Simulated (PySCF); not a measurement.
# C2H9BN2: spin-spin couplings at several levels of theory, part 3 of 4

PySCF 2.14.0. Atoms count from 0.

## Step 8: J couplings: B97-2/pcJ-1

Job settings and geometry (Å):

```
{"job": {"kind": "j", "xc": "B97-2", "basis": "pcJ-1"}, "charge": 0, "multiplicity": 1}
C     -1.369869    -1.054164     0.043768
N     -0.279832    -0.147044     0.280519
C     -0.676342     1.084592     0.903234
B      1.053385    -0.470183    -0.079734
N      2.166867     0.370644     0.135047
H     -1.000735    -1.968220    -0.439330
H     -2.141899    -0.607171    -0.612546
H     -1.875673    -1.344361     0.985309
H     -1.402125     1.643837     0.281567
H     -1.157823     0.911874     1.885035
H      0.185482     1.744192     1.072499
H      1.249811    -1.544473    -0.607473
H      3.091259     0.089408    -0.153812
H      2.137218     1.286823     0.559323
```

With the program's defaults for keys left out, this is: B97-2/pcJ-1 indirect spin-spin coupling, non-relativistic, gas phase.

The program printed:

```text
coarse grid: 10968 points
cycle   1  E = -215.9218325022  dE =  3.150e-01  |g| = 4.543e-01  |ddm| = 2.720e+00
cycle   2  E = -215.9049629331  dE =  1.687e-02  |g| = 5.485e-01  |ddm| = 7.996e-01
cycle   3  E = -215.9718065596  dE = -6.684e-02  |g| = 5.653e-02  |ddm| = 4.321e-01
cycle   4  E = -215.9723621840  dE = -5.556e-04  |g| = 2.476e-02  |ddm| = 5.041e-02
cycle   5  E = -215.9724988275  dE = -1.366e-04  |g| = 3.223e-03  |ddm| = 1.722e-02
cycle   6  E = -215.9725003784  dE = -1.551e-06  |g| = 1.628e-03  |ddm| = 2.541e-03
final grid: 103960 points
cycle   7  E = -215.9883638713  dE = -9.412e-05  |g| = 4.359e-03  |ddm| = 1.775e-02
cycle   8  E = -215.9883604434  dE =  3.428e-06  |g| = 5.795e-03  |ddm| = 5.311e-03
cycle   9  E = -215.9883669499  dE = -6.506e-06  |g| = 7.618e-04  |ddm| = 3.573e-03
cycle  10  E = -215.9883670510  dE = -1.011e-07  |g| = 3.640e-04  |ddm| = 8.324e-04
cycle  11  E = -215.9883670853  dE = -3.430e-08  |g| = 3.211e-05  |ddm| = 3.014e-04
cycle  12  E = -215.9883670855  dE = -1.838e-10  |g| = 1.560e-05  |ddm| = 3.487e-05
converged SCF energy = -215.9883670855

Indirect spin-spin couplings (Hz)
  i      j    bonds     total        FC       PSO       DSO        SD
  0 C    1 N    1    -12.729   -12.386     0.294    -0.091    -0.545
  0 C    2 C    2      2.072     2.319    -0.213    -0.034         -
  0 C    3 B    2      6.181     6.329    -0.089    -0.052    -0.007
  0 C    4 N    3     -1.684    -1.690    -0.014     0.032    -0.012
  0 C    5 H    1    127.159   125.918     0.538     0.703         -
  0 C    6 H    1    124.861   123.502     0.649     0.709         -
  0 C    7 H    1    125.017   123.660     0.648     0.709         -
  0 C    8 H    3      1.779     1.811     0.034    -0.066         -
  0 C    9 H    3      1.855     1.885     0.030    -0.061         -
  0 C   10 H    3     10.383    10.432     0.507    -0.556         -
  0 C   11 H    3      6.230     6.278    -0.075     0.027         -
  0 C   12 H    4      0.325     0.347     0.344    -0.366         -
  1 N    2 C    1    -11.028   -10.761     0.362    -0.093    -0.536
  1 N    3 B    1    -36.688   -38.754     2.440    -0.131    -0.243
  1 N    4 N    2      0.352     0.393    -0.255     0.000     0.214
  1 N    5 H    2     -0.078     0.036    -0.163     0.051    -0.002
  1 N    6 H    2      0.635     0.792    -0.222     0.066    -0.000
  1 N    7 H    2      0.632     0.787    -0.221     0.066     0.001
  1 N    8 H    2      0.745     0.921    -0.238     0.063    -0.001
  1 N    9 H    2      0.758     0.936    -0.239     0.063    -0.002
  1 N   10 H    2     -0.523    -0.358    -0.208     0.048    -0.004
  1 N   11 H    2     -4.545    -4.930     0.334     0.012     0.039
  1 N   12 H    3     -3.780    -3.915    -0.079     0.205     0.009
  1 N   13 H    3     -1.060    -1.247     0.122     0.015     0.050
  2 C    3 B    2      1.942     2.044    -0.011    -0.067    -0.025
  2 C    4 N    3     -1.502    -1.583     0.064     0.000     0.017
  2 C    5 H    3     10.718    10.778     0.505    -0.565         -
  2 C    6 H    3      1.912     1.947     0.023    -0.058         -
  2 C    7 H    3      1.818     1.854     0.027    -0.063         -
  2 C    8 H    1    126.128   124.763     0.639     0.727         -
  2 C    9 H    1    126.125   124.760     0.638     0.727         -
  2 C   10 H    1    122.482   121.033     0.687     0.762         -
  2 C   11 H    3      4.432     4.481     0.390    -0.439         -
  2 C   12 H    4      0.474     0.510     0.395    -0.431         -
  3 B    4 N    1    -35.307   -37.295     2.241    -0.092    -0.161
  3 B    5 H    3      4.733     4.926    -0.364     0.190    -0.019
  3 B    6 H    3      2.719     2.812     0.398    -0.472    -0.019
  3 B    7 H    3      2.628     2.721     0.392    -0.466    -0.019
  3 B    8 H    3      2.416     2.478     0.443    -0.496    -0.008
  3 B    9 H    3      2.458     2.520     0.448    -0.501    -0.008
  3 B   10 H    3      2.594     2.855    -0.279     0.049    -0.032
  3 B   11 H    1    135.925   135.621    -1.068     1.087     0.286
  3 B   12 H    2      2.656     3.621    -0.045    -0.820    -0.099
  3 B   13 H    2     -0.162     0.776     0.090    -0.895    -0.133
  4 N    5 H    4     -0.262    -0.296    -0.055     0.088     0.001
  4 N    6 H    4     -0.343    -0.368    -0.097     0.118     0.004
  4 N    7 H    4     -0.293    -0.318    -0.096     0.117     0.004
  4 N   10 H    4     -0.564    -0.567     0.070    -0.119     0.053
  4 N   11 H    2     -6.577    -6.905     0.225     0.078     0.025
  4 N   12 H    1    -81.594   -78.087    -2.851    -0.232    -0.424
  4 N   13 H    1    -77.754   -74.117    -2.947    -0.257    -0.433
  5 H    6 H    2    -12.438   -12.448     2.431    -2.420         -
  5 H    7 H    2    -12.421   -12.432     2.432    -2.420         -
  5 H    8 H    4     -0.167    -0.045     1.636    -1.759         -
  5 H    9 H    4     -0.154    -0.032     1.648    -1.770         -
  5 H   10 H    4      2.650     2.730     1.919    -1.999         -
  5 H   13 H    5     -0.151    -0.024     1.236    -1.363         -
  6 H    7 H    2     -9.760    -9.823     2.357    -2.294         -
  6 H    8 H    4      0.151     0.150    -1.139     1.141         -
  6 H    9 H    4      0.612     0.731     0.624    -0.743         -
  6 H   10 H    4     -0.196    -0.081     1.611    -1.726         -
  6 H   11 H    4     -0.387    -0.276     0.927    -1.038         -
  6 H   12 H    5     -0.158    -0.054     1.221    -1.325         -
  6 H   13 H    5     -0.255    -0.152     1.011    -1.115         -
  7 H    8 H    4      0.590     0.711     0.671    -0.791         -
  7 H    9 H    4      0.151     0.150    -1.139     1.140         -
  7 H   10 H    4     -0.206    -0.091     1.601    -1.716         -
  7 H   11 H    4     -0.420    -0.309     0.918    -1.029         -
  7 H   12 H    5     -0.197    -0.093     1.221    -1.326         -
  7 H   13 H    5     -0.261    -0.157     1.006    -1.109         -
  8 H    9 H    2    -10.628   -10.695     2.335    -2.268         -
  8 H   10 H    2    -12.570   -12.617     2.281    -2.234         -
  8 H   11 H    4     -0.579    -0.483     1.392    -1.489         -
  8 H   12 H    5     -0.275    -0.155     1.477    -1.597         -
  8 H   13 H    5     -0.209    -0.147     0.363    -0.424         -
  9 H   10 H    2    -12.553   -12.599     2.285    -2.238         -
  9 H   11 H    4     -0.541    -0.445     1.402    -1.498         -
  9 H   12 H    5     -0.260    -0.140     1.489    -1.609         -
  9 H   13 H    5     -0.202    -0.141     0.368    -0.429         -
 10 H   11 H    4     -0.194    -0.049     1.303    -1.448         -
 10 H   13 H    5     -0.164    -0.488    -3.263     3.587         -
 11 H   12 H    3      4.318     4.599     0.140    -0.422         -
 11 H   13 H    3     11.665    11.910     2.806    -3.051         -
 12 H   13 H    2     -2.478    -3.347     6.339    -5.470         -
```

It took 51 s on 1 thread of Arm Neoverse N1, shared host; peak memory 0.91 GiB.

This run: J(B3,H11) 135.9 Hz, J(C0,H5) 125.3 Hz, J(N4,H12) -79.7 Hz (means over like pairs).

## Step 9: J couplings: CAM-B3LYP/pcJ-1

Settings changed since step 8:

```diff
@@ -1,2 +1,2 @@
-{"job": {"kind": "j", "xc": "B97-2", "basis": "pcJ-1"}, "charge": 0, "multiplicity": 1}
+{"job": {"kind": "j", "xc": "CAM-B3LYP", "basis": "pcJ-1"}, "charge": 0, "multiplicity": 1}
 C     -1.369869    -1.054164     0.043768
```

With the program's defaults for keys left out, this is: CAM-B3LYP/pcJ-1 indirect spin-spin coupling, non-relativistic, gas phase.

The program printed:

```text
coarse grid: 10968 points
cycle   1  E = -215.8782143914  dE =  4.525e-01  |g| = 4.137e-01  |ddm| = 2.693e+00
cycle   2  E = -215.8876569738  dE = -9.443e-03  |g| = 3.941e-01  |ddm| = 5.318e-01
cycle   3  E = -215.9181851966  dE = -3.053e-02  |g| = 4.417e-02  |ddm| = 2.504e-01
cycle   4  E = -215.9185536060  dE = -3.684e-04  |g| = 1.580e-02  |ddm| = 3.558e-02
cycle   5  E = -215.9186120107  dE = -5.840e-05  |g| = 2.029e-03  |ddm| = 1.295e-02
cycle   6  E = -215.9186130713  dE = -1.061e-06  |g| = 6.974e-04  |ddm| = 2.268e-03
final grid: 103960 points
cycle   7  E = -215.9534442080  dE = -7.028e-05  |g| = 5.220e-03  |ddm| = 1.143e-02
cycle   8  E = -215.9534442051  dE =  2.908e-09  |g| = 5.297e-03  |ddm| = 5.864e-03
cycle   9  E = -215.9534498257  dE = -5.621e-06  |g| = 3.404e-04  |ddm| = 2.895e-03
cycle  10  E = -215.9534498407  dE = -1.496e-08  |g| = 2.208e-04  |ddm| = 3.019e-04
cycle  11  E = -215.9534498506  dE = -9.922e-09  |g| = 1.950e-05  |ddm| = 1.234e-04
cycle  12  E = -215.9534498508  dE = -1.708e-10  |g| = 5.475e-06  |ddm| = 3.845e-05
converged SCF energy = -215.9534498508

Indirect spin-spin couplings (Hz)
  i      j    bonds     total        FC       PSO       DSO        SD
  0 C    1 N    1    -13.639   -13.131     0.212    -0.091    -0.629
  0 C    2 C    2      2.094     2.357    -0.228    -0.034         -
  0 C    3 B    2      6.367     6.519    -0.094    -0.053    -0.005
  0 C    4 N    3     -1.657    -1.665    -0.013     0.032    -0.012
  0 C    5 H    1    138.251   136.956     0.599     0.695         -
  0 C    6 H    1    135.469   134.044     0.722     0.702         -
  0 C    7 H    1    135.642   134.218     0.721     0.702         -
  0 C    8 H    3      1.882     1.913     0.035    -0.066         -
  0 C    9 H    3      1.964     1.994     0.031    -0.060         -
  0 C   10 H    3     10.891    10.938     0.509    -0.557         -
  0 C   11 H    3      6.700     6.746    -0.073     0.027         -
  0 C   12 H    4      0.303     0.325     0.344    -0.366         -
  1 N    2 C    1    -12.106   -11.683     0.288    -0.093    -0.618
  1 N    3 B    1    -35.142   -37.389     2.617    -0.130    -0.241
  1 N    4 N    2      0.720     0.753    -0.274     0.000     0.240
  1 N    5 H    2     -0.331    -0.202    -0.173     0.051    -0.007
  1 N    6 H    2      0.249     0.401    -0.223     0.066     0.005
  1 N    7 H    2      0.245     0.395    -0.222     0.066     0.006
  1 N    8 H    2      0.389     0.562    -0.239     0.063     0.003
  1 N    9 H    2      0.401     0.577    -0.241     0.063     0.002
  1 N   10 H    2     -0.791    -0.610    -0.220     0.048    -0.009
  1 N   11 H    2     -5.383    -5.764     0.337     0.013     0.031
  1 N   12 H    3     -3.967    -4.101    -0.080     0.205     0.009
  1 N   13 H    3     -1.133    -1.329     0.128     0.015     0.052
  2 C    3 B    2      2.276     2.384    -0.014    -0.067    -0.027
  2 C    4 N    3     -1.539    -1.630     0.070     0.000     0.020
  2 C    5 H    3     11.173    11.233     0.506    -0.565         -
  2 C    6 H    3      2.012     2.046     0.023    -0.057         -
  2 C    7 H    3      1.909     1.944     0.028    -0.063         -
  2 C    8 H    1    137.005   135.575     0.710     0.720         -
  2 C    9 H    1    137.003   135.574     0.709     0.720         -
  2 C   10 H    1    132.962   131.450     0.757     0.755         -
  2 C   11 H    3      4.348     4.396     0.391    -0.439         -
  2 C   12 H    4      0.532     0.568     0.394    -0.430         -
  3 B    4 N    1    -33.791   -35.925     2.381    -0.091    -0.155
  3 B    5 H    3      5.003     5.210    -0.374     0.190    -0.023
  3 B    6 H    3      2.247     2.341     0.396    -0.472    -0.018
  3 B    7 H    3      2.141     2.235     0.390    -0.467    -0.018
  3 B    8 H    3      1.744     1.807     0.441    -0.497    -0.007
  3 B    9 H    3      1.801     1.864     0.446    -0.502    -0.007
  3 B   10 H    3      2.878     3.149    -0.286     0.049    -0.035
  3 B   11 H    1    137.844   137.663    -1.088     1.076     0.194
  3 B   12 H    2      2.840     3.827    -0.079    -0.820    -0.088
  3 B   13 H    2      0.035     1.014     0.052    -0.896    -0.135
  4 N    5 H    4     -0.261    -0.296    -0.053     0.088     0.000
  4 N    6 H    4     -0.385    -0.411    -0.096     0.119     0.005
  4 N    7 H    4     -0.336    -0.363    -0.095     0.117     0.005
  4 N   10 H    4     -0.545    -0.552     0.069    -0.119     0.058
  4 N   11 H    2     -7.504    -7.825     0.228     0.079     0.015
  4 N   12 H    1    -88.002   -84.475    -2.922    -0.232    -0.373
  4 N   13 H    1    -83.820   -80.154    -3.023    -0.258    -0.385
  5 H    6 H    2    -14.135   -14.138     2.425    -2.423         -
  5 H    7 H    2    -14.119   -14.122     2.425    -2.423         -
  5 H    8 H    4     -0.178    -0.053     1.635    -1.759         -
  5 H    9 H    4     -0.166    -0.042     1.646    -1.770         -
  5 H   10 H    4      2.897     2.978     1.917    -1.999         -
  5 H   11 H    4     -0.257    -0.368    -1.697     1.808         -
  5 H   13 H    5     -0.171    -0.043     1.234    -1.362         -
  6 H    7 H    2    -11.211   -11.268     2.354    -2.296         -
  6 H    9 H    4      0.759     0.881     0.622    -0.743         -
  6 H   10 H    4     -0.207    -0.090     1.610    -1.726         -
  6 H   11 H    4     -0.339    -0.226     0.925    -1.038         -
  6 H   12 H    5     -0.162    -0.057     1.219    -1.325         -
  6 H   13 H    5     -0.267    -0.162     1.010    -1.115         -
  7 H    8 H    4      0.736     0.859     0.668    -0.791         -
  7 H   10 H    4     -0.217    -0.100     1.599    -1.717         -
  7 H   11 H    4     -0.374    -0.261     0.917    -1.029         -
  7 H   12 H    5     -0.203    -0.097     1.220    -1.325         -
  7 H   13 H    5     -0.272    -0.167     1.004    -1.109         -
  8 H    9 H    2    -12.229   -12.289     2.331    -2.270         -
  8 H   10 H    2    -14.287   -14.325     2.274    -2.236         -
  8 H   11 H    4     -0.530    -0.432     1.392    -1.489         -
  8 H   12 H    5     -0.284    -0.163     1.475    -1.597         -
  8 H   13 H    5     -0.223    -0.160     0.361    -0.424         -
  9 H   10 H    2    -14.263   -14.301     2.278    -2.240         -
  9 H   11 H    4     -0.489    -0.392     1.401    -1.499         -
  9 H   12 H    5     -0.269    -0.147     1.487    -1.608         -
  9 H   13 H    5     -0.216    -0.153     0.366    -0.429         -
 10 H   11 H    4     -0.213    -0.068     1.304    -1.449         -
 11 H   12 H    3      4.981     5.263     0.139    -0.421         -
 11 H   13 H    3     12.972    13.220     2.803    -3.052         -
 12 H   13 H    2     -2.388    -3.253     6.323    -5.458         -
```

Run time: 69 s. Hardware: 1 thread of Arm Neoverse N1, shared host; peak memory 1 GiB.

In short: J(B3,H11) 137.8 Hz, J(C0,H5) 136.1 Hz, J(N4,H12) -85.9 Hz (means over like pairs).

## Step 10: J couplings: BHandHLYP/pcJ-1

Settings changed since step 9:

```diff
@@ -1,2 +1,2 @@
-{"job": {"kind": "j", "xc": "CAM-B3LYP", "basis": "pcJ-1"}, "charge": 0, "multiplicity": 1}
+{"job": {"kind": "j", "xc": "BHandHLYP", "basis": "pcJ-1"}, "charge": 0, "multiplicity": 1}
 C     -1.369869    -1.054164     0.043768
```

Level: BHandHLYP/pcJ-1 indirect spin-spin coupling, non-relativistic, gas phase.

The program printed:

```text
coarse grid: 10968 points
cycle   1  E = -215.8728408416  dE =  4.647e-01  |g| = 3.795e-01  |ddm| = 2.684e+00
cycle   2  E = -215.8903223685  dE = -1.748e-02  |g| = 3.021e-01  |ddm| = 4.841e-01
cycle   3  E = -215.9088256817  dE = -1.850e-02  |g| = 4.984e-02  |ddm| = 2.195e-01
cycle   4  E = -215.9093007723  dE = -4.751e-04  |g| = 1.426e-02  |ddm| = 3.646e-02
cycle   5  E = -215.9093502283  dE = -4.946e-05  |g| = 1.594e-03  |ddm| = 1.184e-02
cycle   6  E = -215.9093509165  dE = -6.882e-07  |g| = 3.737e-04  |ddm| = 1.913e-03
final grid: 103960 points
cycle   7  E = -215.9316052567  dE = -3.538e-05  |g| = 3.610e-03  |ddm| = 1.004e-02
cycle   8  E = -215.9316056352  dE = -3.785e-07  |g| = 3.545e-03  |ddm| = 4.502e-03
cycle   9  E = -215.9316082586  dE = -2.623e-06  |g| = 2.244e-04  |ddm| = 2.126e-03
cycle  10  E = -215.9316082664  dE = -7.895e-09  |g| = 1.513e-04  |ddm| = 2.179e-04
cycle  11  E = -215.9316082710  dE = -4.560e-09  |g| = 2.344e-05  |ddm| = 9.140e-05
cycle  12  E = -215.9316082711  dE = -1.186e-10  |g| = 1.203e-05  |ddm| = 2.702e-05
converged SCF energy = -215.9316082711

Indirect spin-spin couplings (Hz)
  i      j    bonds     total        FC       PSO       DSO        SD
  0 C    1 N    1    -17.457   -17.054     0.284    -0.091    -0.596
  0 C    2 C    2      1.208     1.458    -0.216    -0.034         -
  0 C    3 B    2      5.599     5.747    -0.090    -0.053    -0.005
  0 C    4 N    3     -1.653    -1.659    -0.013     0.032    -0.013
  0 C    5 H    1    151.566   150.304     0.575     0.687         -
  0 C    6 H    1    148.802   147.422     0.685     0.695         -
  0 C    7 H    1    148.967   147.588     0.684     0.694         -
  0 C    8 H    3      1.847     1.877     0.036    -0.066         -
  0 C    9 H    3      1.930     1.958     0.032    -0.061         -
  0 C   10 H    3     11.349    11.395     0.512    -0.557         -
  0 C   11 H    3      6.583     6.627    -0.071     0.027         -
  0 C   12 H    4      0.404     0.427     0.343    -0.366         -
  1 N    2 C    1    -16.008   -15.683     0.354    -0.093    -0.587
  1 N    3 B    1    -38.663   -40.861     2.556    -0.130    -0.229
  1 N    4 N    2      0.876     0.910    -0.268     0.000     0.234
  1 N    5 H    2      0.243     0.366    -0.167     0.052    -0.007
  1 N    6 H    2      0.501     0.646    -0.217     0.066     0.006
  1 N    7 H    2      0.499     0.642    -0.216     0.066     0.007
  1 N    8 H    2      0.728     0.894    -0.233     0.063     0.004
  1 N    9 H    2      0.741     0.909    -0.234     0.064     0.003
  1 N   10 H    2     -0.219    -0.046    -0.212     0.048    -0.009
  1 N   11 H    2     -5.273    -5.651     0.335     0.013     0.029
  1 N   12 H    3     -3.936    -4.071    -0.084     0.205     0.014
  1 N   13 H    3     -0.930    -1.126     0.124     0.016     0.057
  2 C    3 B    2      1.500     1.606    -0.012    -0.067    -0.026
  2 C    4 N    3     -1.470    -1.555     0.066     0.000     0.020
  2 C    5 H    3     11.586    11.643     0.509    -0.566         -
  2 C    6 H    3      1.949     1.982     0.025    -0.058         -
  2 C    7 H    3      1.848     1.882     0.029    -0.063         -
  2 C    8 H    1    150.298   148.911     0.675     0.712         -
  2 C    9 H    1    150.295   148.909     0.674     0.712         -
  2 C   10 H    1    146.231   144.770     0.715     0.747         -
  2 C   11 H    3      4.897     4.944     0.392    -0.440         -
  2 C   12 H    4      0.586     0.621     0.396    -0.431         -
  3 B    4 N    1    -37.253   -39.341     2.328    -0.090    -0.150
  3 B    5 H    3      4.958     5.156    -0.367     0.189    -0.020
  3 B    6 H    3      2.473     2.565     0.399    -0.473    -0.017
  3 B    7 H    3      2.364     2.457     0.393    -0.468    -0.018
  3 B    8 H    3      2.023     2.085     0.444    -0.498    -0.007
  3 B    9 H    3      2.080     2.141     0.449    -0.503    -0.007
  3 B   10 H    3      2.930     3.190    -0.277     0.048    -0.032
  3 B   11 H    1    146.968   146.834    -1.087     1.064     0.158
  3 B   12 H    2      2.020     2.975    -0.037    -0.824    -0.095
  3 B   13 H    2     -0.801     0.144     0.096    -0.899    -0.141
  4 N    5 H    4     -0.230    -0.264    -0.054     0.088    -0.000
  4 N    6 H    4     -0.455    -0.481    -0.097     0.119     0.004
  4 N    7 H    4     -0.409    -0.435    -0.096     0.117     0.005
  4 N   10 H    4     -0.438    -0.445     0.068    -0.119     0.059
  4 N   11 H    2     -7.350    -7.668     0.225     0.079     0.014
  4 N   12 H    1    -94.772   -91.267    -2.914    -0.230    -0.361
  4 N   13 H    1    -90.929   -87.308    -2.994    -0.255    -0.371
  5 H    6 H    2    -16.936   -16.927     2.431    -2.440         -
  5 H    7 H    2    -16.913   -16.905     2.431    -2.440         -
  5 H    8 H    4     -0.221    -0.095     1.637    -1.762         -
  5 H    9 H    4     -0.209    -0.084     1.648    -1.774         -
  5 H   10 H    4      3.158     3.240     1.920    -2.002         -
  5 H   11 H    4     -0.349    -0.463    -1.693     1.808         -
  5 H   13 H    5     -0.184    -0.054     1.235    -1.364         -
  6 H    7 H    2    -13.570   -13.616     2.360    -2.314         -
  6 H    9 H    4      0.733     0.856     0.623    -0.747         -
  6 H   10 H    4     -0.250    -0.132     1.612    -1.730         -
  6 H   11 H    4     -0.319    -0.205     0.927    -1.041         -
  6 H   12 H    5     -0.182    -0.075     1.220    -1.327         -
  6 H   13 H    5     -0.291    -0.185     1.010    -1.117         -
  7 H    8 H    4      0.708     0.834     0.670    -0.795         -
  7 H   10 H    4     -0.261    -0.143     1.601    -1.720         -
  7 H   11 H    4     -0.355    -0.242     0.919    -1.032         -
  7 H   12 H    5     -0.226    -0.119     1.220    -1.327         -
  7 H   13 H    5     -0.298    -0.191     1.005    -1.111         -
  8 H    9 H    2    -14.637   -14.686     2.337    -2.288         -
  8 H   10 H    2    -17.107   -17.133     2.279    -2.253         -
  8 H   11 H    4     -0.569    -0.470     1.393    -1.492         -
  8 H   12 H    5     -0.299    -0.176     1.477    -1.600         -
  8 H   13 H    5     -0.239    -0.174     0.361    -0.426         -
  9 H   10 H    2    -17.085   -17.110     2.283    -2.257         -
  9 H   11 H    4     -0.525    -0.427     1.403    -1.501         -
  9 H   12 H    5     -0.281    -0.159     1.489    -1.612         -
  9 H   13 H    5     -0.231    -0.167     0.366    -0.431         -
 10 H   11 H    4     -0.280    -0.135     1.305    -1.451         -
 10 H   12 H    5     -0.159    -0.131     1.458    -1.487         -
 11 H   12 H    3      4.997     5.276     0.148    -0.428         -
 11 H   13 H    3     13.894    14.140     2.812    -3.058         -
 12 H   13 H    2     -4.612    -5.462     6.334    -5.484         -
```

Run time: 55 s. Hardware: 1 thread of Arm Neoverse N1, shared host; peak memory 0.91 GiB.

This run: J(C0,H5) 149.4 Hz, J(B3,H11) 147.0 Hz, J(N4,H12) -92.9 Hz (means over like pairs).

[end of part 3 of 4]
